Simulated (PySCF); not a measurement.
# C5H7FOS: vibronic structure

Aim: compute the vibronic structure of C5H7FOS (`C#C[C@@H](F)[S@](=O)CC`).

Computed with PySCF 2.14.0 and routines of our own; the level stands in each step. Atoms count from 0.

## (1) The system as given

15 atoms, charge 0, multiplicity 1; geometry from: GFN2-xTB.

## (2) Vibronic structure: TDDFT B3LYP/def2-SVP

What the job is given:

```
{"job": {"kind": "vib", "xc": "B3LYP", "basis": "def2-SVP", "tda": false}, "charge": 0, "multiplicity": 1}
C      2.504414     1.288868     0.378243
C      2.088956     0.333215    -0.213656
C      1.514331    -0.792232    -0.887916
F      1.602786    -1.952633    -0.156974
S     -0.353525    -0.519185    -1.230992
O     -0.434973     0.769930    -1.906936
C     -0.802134    -0.213838     0.538141
C     -2.285618     0.090167     0.607223
H      2.897315     2.127755     0.870479
H      1.981896    -0.971190    -1.862360
H     -0.544789    -1.117421     1.087215
H     -0.205830     0.627131     0.888580
H     -2.871342    -0.764784     0.275853
H     -2.517492     0.937800    -0.034428
H     -2.578408     0.337062     1.625614
```

Level: TDDFT B3LYP/def2-SVP vertical-gradient vibronic structure (displaced harmonic oscillators, Condon), gas phase.

Launch:

```
OMP_NUM_THREADS=1 python excited_run.py task.json out
```

The driver reads the jobs from task.json and runs them one after another.

What it wrote:

```text
final grid: 60000 points
cycle   1  E = -767.2262136190  dE =  1.266e+00  |g| = 1.095e+00  |ddm| = 4.425e+00
cycle   2  E = -765.5117312682  dE =  1.714e+00  |g| = 2.948e+00  |ddm| = 5.374e+00
cycle   3  E = -767.4294622320  dE = -1.918e+00  |g| = 4.087e-01  |ddm| = 4.675e+00
cycle   4  E = -767.4596211093  dE = -3.016e-02  |g| = 2.143e-01  |ddm| = 7.627e-01
cycle   5  E = -767.4682795790  dE = -8.658e-03  |g| = 5.222e-02  |ddm| = 2.463e-01
cycle   6  E = -767.4687984642  dE = -5.189e-04  |g| = 2.563e-02  |ddm| = 6.728e-02
cycle   7  E = -767.4689581521  dE = -1.597e-04  |g| = 7.905e-03  |ddm| = 2.681e-02
cycle   8  E = -767.4689726446  dE = -1.449e-05  |g| = 1.606e-03  |ddm| = 8.839e-03
cycle   9  E = -767.4689733269  dE = -6.823e-07  |g| = 4.111e-04  |ddm| = 3.233e-03
cycle  10  E = -767.4689733665  dE = -3.960e-08  |g| = 1.414e-04  |ddm| = 6.106e-04
cycle  11  E = -767.4689733707  dE = -4.186e-09  |g| = 4.365e-05  |ddm| = 1.611e-04
cycle  12  E = -767.4689733711  dE = -4.484e-10  |g| = 9.639e-06  |ddm| = 5.763e-05
converged SCF energy = -767.4689733711

Singlet excitations (eV, f): 4.688 (0.0296)  5.378 (0.0055)  5.753 (0.0506)  6.249 (0.0182)  6.332 (0.0118)  6.375 (0.0295)

State S1  4.6884 eV  f = 0.02962  H->L 0.96
  relaxed dipole 3.699 D, largest gradient of the excitation energy 0.0640 Eh/bohr
  mode    cm-1        S   lambda/meV  Raman
    9    301.2    4.6180     172.5   0.399
   13    587.7    1.9654     143.2   0.646
   16    689.0    0.8905      76.1   0.402
   22   1078.2    0.4695      62.8   0.519
   32   2268.4    0.2042      57.4   1.000
   24   1151.2    0.3984      56.9   0.502
    8    287.4    1.3471      48.0   0.106
   10    365.7    0.9779      44.3   0.124
   21   1058.2    0.2290      30.0   0.244
   27   1243.9    0.1918      29.6   0.282
    2     54.3    3.3214      22.4   0.009
   11    450.8    0.3218      18.0   0.062
  reorganisation energy 0.8139 eV, total S 15.814, 0-0 3.8745 eV
  absorption maximum 4.640 eV, width 0.678 eV

State S3  5.7526 eV  f = 0.05063  H->L+1 0.68, H-1->L 0.21
  relaxed dipole 4.587 D, largest gradient of the excitation energy 0.0977 Eh/bohr
  mode    cm-1        S   lambda/meV  Raman
   32   2268.4    0.5162     145.2   1.000
   27   1243.9    0.5927      91.4   0.345
    8    287.4    1.4990      53.4   0.047
   22   1078.2    0.3086      41.2   0.135
   24   1151.2    0.2538      36.2   0.127
   26   1229.1    0.1464      22.3   0.083
   11    450.8    0.3897      21.8   0.030
   12    518.4    0.3301      21.2   0.033
   16    689.0    0.1317      11.3   0.024
   20   1010.1    0.0888      11.1   0.034
   10    365.7    0.2102       9.5   0.011
   39   3398.0    0.0224       9.4   0.097
  reorganisation energy 0.5040 eV, total S 5.161, 0-0 5.2485 eV
  absorption maximum 5.635 eV, width 0.686 eV

State S6  6.3746 eV  f = 0.02952  H->L+2 0.81
  relaxed dipole 1.471 D, largest gradient of the excitation energy 0.1156 Eh/bohr
  mode    cm-1        S   lambda/meV  Raman
   10    365.7    4.8489     219.9   0.556
   14    643.0    2.7086     215.9   0.960
    9    301.2    4.0198     150.1   0.313
   24   1151.2    0.8801     125.6   1.000
   17    791.0    1.2222     119.9   0.656
   19    991.9    0.4941      60.8   0.417
   11    450.8    1.0459      58.5   0.182
   21   1058.2    0.2963      38.9   0.285
   16    689.0    0.4039      34.5   0.164
   22   1078.2    0.1897      25.4   0.189
    2     54.3    2.9677      20.0   0.008
    4    132.9    1.1521      19.0   0.017
  reorganisation energy 1.1622 eV, total S 22.001, 0-0 5.2124 eV
  absorption maximum 6.348 eV, width 0.762 eV

State T1  4.0847 eV  f = 0.00000  H->L 0.91
  relaxed dipole 2.447 D, largest gradient of the excitation energy 0.1024 Eh/bohr
  mode    cm-1        S   lambda/meV  Raman
   13    587.7    5.6126     409.0   1.000
    8    287.4    5.2903     188.5   0.225
   16    689.0    2.1643     184.9   0.530
   11    450.8    1.9098     106.8   0.200
    9    301.2    2.4266      90.6   0.114
   22   1078.2    0.6276      83.9   0.376
   32   2268.4    0.1766      49.7   0.469
    2     54.3    4.3390      29.2   0.007
   23   1097.3    0.1880      25.6   0.117
   18    961.6    0.2102      25.1   0.100
   24   1151.2    0.1445      20.6   0.099
    6    196.8    0.7695      18.8   0.015
  reorganisation energy 1.3048 eV, total S 24.726, 0-0 2.7798 eV
```

Wall time 61 s (1 thread of Intel Xeon at 2.70GHz, shared host); peak memory 0.84 GiB.

## (3) Vibronic structure: TDDFT B3LYP/6-31G*

The job, as its differences from that of step 2:

```diff
@@ -1,2 +1,2 @@
-{"job": {"kind": "vib", "xc": "B3LYP", "basis": "def2-SVP", "tda": false}, "charge": 0, "multiplicity": 1}
+{"job": {"kind": "vib", "xc": "B3LYP", "basis": "6-31G*", "tda": false, "temperature": 400, "nstates": 10, "nbright": 1}, "charge": 0, "multiplicity": 1}
 C      2.504414     1.288868     0.378243
```

Method: TDDFT B3LYP/6-31G* vertical-gradient vibronic structure (displaced harmonic oscillators, Condon), gas phase.

What it wrote:

```text
final grid: 60000 points
cycle   1  E = -767.6009548223  dE =  1.318e+00  |g| = 1.097e+00  |ddm| = 4.113e+00
cycle   2  E = -766.0353173854  dE =  1.566e+00  |g| = 2.845e+00  |ddm| = 5.291e+00
cycle   3  E = -767.8029501768  dE = -1.768e+00  |g| = 4.239e-01  |ddm| = 4.631e+00
cycle   4  E = -767.8372475644  dE = -3.430e-02  |g| = 1.959e-01  |ddm| = 7.292e-01
cycle   5  E = -767.8442341567  dE = -6.987e-03  |g| = 5.647e-02  |ddm| = 2.237e-01
cycle   6  E = -767.8448390114  dE = -6.049e-04  |g| = 2.711e-02  |ddm| = 6.902e-02
cycle   7  E = -767.8450205888  dE = -1.816e-04  |g| = 7.381e-03  |ddm| = 2.773e-02
cycle   8  E = -767.8450328848  dE = -1.230e-05  |g| = 1.595e-03  |ddm| = 8.342e-03
cycle   9  E = -767.8450335680  dE = -6.832e-07  |g| = 3.763e-04  |ddm| = 2.892e-03
cycle  10  E = -767.8450336009  dE = -3.286e-08  |g| = 1.358e-04  |ddm| = 5.083e-04
cycle  11  E = -767.8450336047  dE = -3.859e-09  |g| = 4.270e-05  |ddm| = 1.469e-04
cycle  12  E = -767.8450336051  dE = -4.302e-10  |g| = 9.056e-06  |ddm| = 5.187e-05
converged SCF energy = -767.8450336051

Singlet excitations (eV, f): 4.780 (0.0292)  5.442 (0.0076)  5.864 (0.0488)  6.235 (0.0239)  6.298 (0.0177)  6.415 (0.0057)  6.741 (0.0337)  7.149 (0.0137)  7.186 (0.0109)  7.308 (0.0622)

State S1  4.7803 eV  f = 0.02917  H->L 0.96
  relaxed dipole 3.126 D, largest gradient of the excitation energy 0.0631 Eh/bohr
  mode    cm-1        S   lambda/meV  Raman
    9    301.2    4.6536     173.8   0.465
   13    587.7    2.1343     155.5   0.812
   16    689.0    0.8383      71.6   0.438
   22   1078.2    0.4837      64.7   0.619
   24   1151.2    0.4248      60.6   0.620
   10    365.7    1.1412      51.7   0.168
   32   2268.4    0.1765      49.6   1.000
    8    287.4    1.0360      36.9   0.094
   27   1243.9    0.1939      29.9   0.330
   11    450.8    0.5070      28.3   0.113
    2     54.3    4.1514      28.0   0.013
   21   1058.2    0.1944      25.5   0.240
  reorganisation energy 0.8268 eV, total S 16.936, 0-0 3.9535 eV
  absorption maximum 4.743 eV, width 0.708 eV

State S10  7.3083 eV  f = 0.06224  H-1->L+2 0.31, H-3->L+1 0.22, H->L+3 0.18
  relaxed dipole 2.083 D, largest gradient of the excitation energy 0.1069 Eh/bohr
  mode    cm-1        S   lambda/meV  Raman
   24   1151.2    1.1903     169.9   1.000
   10    365.7    2.4720     112.1   0.210
    9    301.2    2.7630     103.2   0.159
   32   2268.4    0.1949      54.8   0.636
   17    791.0    0.3296      32.3   0.131
   21   1058.2    0.2386      31.3   0.169
   14    643.0    0.3045      24.3   0.080
   27   1243.9    0.1308      20.2   0.128
    6    196.8    0.5571      13.6   0.014
   19    991.9    0.1010      12.4   0.063
   22   1078.2    0.0690       9.2   0.051
   33   2924.4    0.0214       7.8   0.116
  reorganisation energy 0.6387 eV, total S 9.400, 0-0 6.6695 eV
  absorption maximum 7.246 eV, width 0.662 eV

State T1  4.1362 eV  f = 0.00000  H->L 0.91
  relaxed dipole 1.960 D, largest gradient of the excitation energy 0.1009 Eh/bohr
  mode    cm-1        S   lambda/meV  Raman
   13    587.7    5.8147     423.7   1.000
   16    689.0    2.0387     174.2   0.482
    8    287.4    4.4026     156.9   0.181
   11    450.8    2.3190     129.6   0.235
    9    301.2    2.5270      94.4   0.114
   22   1078.2    0.6254      83.6   0.362
   32   2268.4    0.1585      44.6   0.406
    2     54.3    5.0664      34.1   0.007
   23   1097.3    0.1889      25.7   0.113
   18    961.6    0.2055      24.5   0.095
   24   1151.2    0.1658      23.7   0.109
   27   1243.9    0.1222      18.8   0.094
  reorganisation energy 1.3005 eV, total S 25.239, 0-0 2.8358 eV
```

Run time: 55 s. Hardware: 1 thread of Intel Xeon at 2.70GHz, shared host; peak memory 0.94 GiB.

## (4) What came out

```
                                                                                      quantity                      value
S1: vertical, reorganisation, 0-0, total S (step 2, TDDFT B3LYP/def2-SVP, modes from GFN2-xTB)  4.69, 0.81, 3.87 eV; 15.8
S3: vertical, reorganisation, 0-0, total S (step 2, TDDFT B3LYP/def2-SVP, modes from GFN2-xTB)   5.75, 0.50, 5.25 eV; 5.2
S6: vertical, reorganisation, 0-0, total S (step 2, TDDFT B3LYP/def2-SVP, modes from GFN2-xTB)  6.37, 1.16, 5.21 eV; 22.0
  S1: vertical, reorganisation, 0-0, total S (step 3, TDDFT B3LYP/6-31G*, modes from GFN2-xTB)  4.78, 0.83, 3.95 eV; 16.9
 S10: vertical, reorganisation, 0-0, total S (step 3, TDDFT B3LYP/6-31G*, modes from GFN2-xTB)   7.31, 0.64, 6.67 eV; 9.4
    T1: vertical, reorganisation, 0-0, total S (step 3, TDA B3LYP/6-31G*, modes from GFN2-xTB)  4.14, 1.30, 2.84 eV; 25.2
```

**Reading.** Some states lie very close; unless symmetry makes them partners, their order is unsure. In steps 2, 3 the harmonic model is doubtful. Where the total S runs above about 15, the geometry moves far on excitation and the harmonic model is stretched, so its 0-0 value is in doubt. The vibronic model keeps the ground-state modes (from xTB) and shifts them along the gradient alone, so it can miss much of the relaxation that a full optimisation finds.
